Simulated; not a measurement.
# WSeS: the cost of one run

Program: an electronic-structure code. Level of theory: DFT PBE+U (U = 3 eV, J = 0.7 eV on W d), plane waves, PAW, no spin–orbit coupling unless a run says so. These are calculated values, not measurements.

**1. The starting structure**

Symmetry: P3m1, No. 156, trigonal system. Conventional cell: a = 3.248 Å, b = 3.248 Å, c = 22.773 Å, α = 90.00°, β = 90.00°, γ = 120.00°. S (site symmetry 3m) is surrounded by 3 W at 2.42 Å. S (site symmetry 3m) is surrounded by 3 W at 2.43 Å. Around Se (site symmetry 3m) lie 3 W at 2.52 Å. W (site symmetry 3m) has 6 S at 2.42 to 2.43 Å as nearest neighbours. Around W (site symmetry 3m) lie 6 Se at 2.52 Å.

Coordinates:

```xyz
6
Lattice="3.2478 0.0000 0.0000 -1.6239 2.8127 0.0000 0.0000 0.0000 22.7734" Properties=species:S:1:pos:R:3 pbc="T T T"
S     0.0000    1.8751    1.8912
S     0.0000    1.8751    4.9669
Se    0.0000    0.0000   11.9647
Se    0.0000    0.0000    8.5902
W     0.0000    0.0000    3.4285
W     0.0000    1.8751   10.2781
```

Magnetic order typed: opposed in the cell.

**2. From atoms, symmetry kept, no search**

Contents of input.yaml:

```yaml
crystal:
  lattice:
    - [3.24783075, 0.0, 0.0]
    - [-1.62391537, 2.81270394, 0.0]
    - [0.0, 0.0, 22.77338333]
  atoms:
    - { symbol: S, position: [0.3333333333, 0.6666666667, 0.08304627] }
    - { symbol: S, position: [0.3333333333, 0.6666666667, 0.21810246] }
    - { symbol: Se, position: [0.0, 0.0, 0.52538137] }
    - { symbol: Se, position: [0.0, 0.0, 0.37720394] }
    - { symbol: W, position: [0.0, 0.0, 0.15054715], spin: 2.0 }
    - { symbol: W, position: [0.3333333333, 0.6666666667, 0.4513228], spin: -2.0 }
basis:
  ecutwfc: 420
  ecutrho_ratio: 4
kpoints:
  mp_grid: { grid: [7, 7, 1] }
hamiltonian:
  xc: pbe
  hubbard:
    sites:
      - { site: 4, l: d, u: 3.0, j: 0.7 }
      - { site: 5, l: d, u: 3.0, j: 0.7 }
scf:
  occupations: { method: gaussian, width: 0.05 }
  lower_state_search: "off"
  max_iter: 150
output:
  forces: true
  stress: true
  eigenvalues: true
  populations: true
  hubbard: { sites: [{ site: 4, l: d }, { site: 5, l: d }] }
magnetization:
  spin_polarized: true
```

The run is started by

```sh
$ dft run input.yaml --threads 4 --pin off --max-ram 6144MiB --backend cpu --events-out ev --progress --plain --runs-dir out
```

What time and memory should one allow on 4 threads of Arm Neoverse V1, shared host?

About 10 s, with a peak of 0.67 GiB.
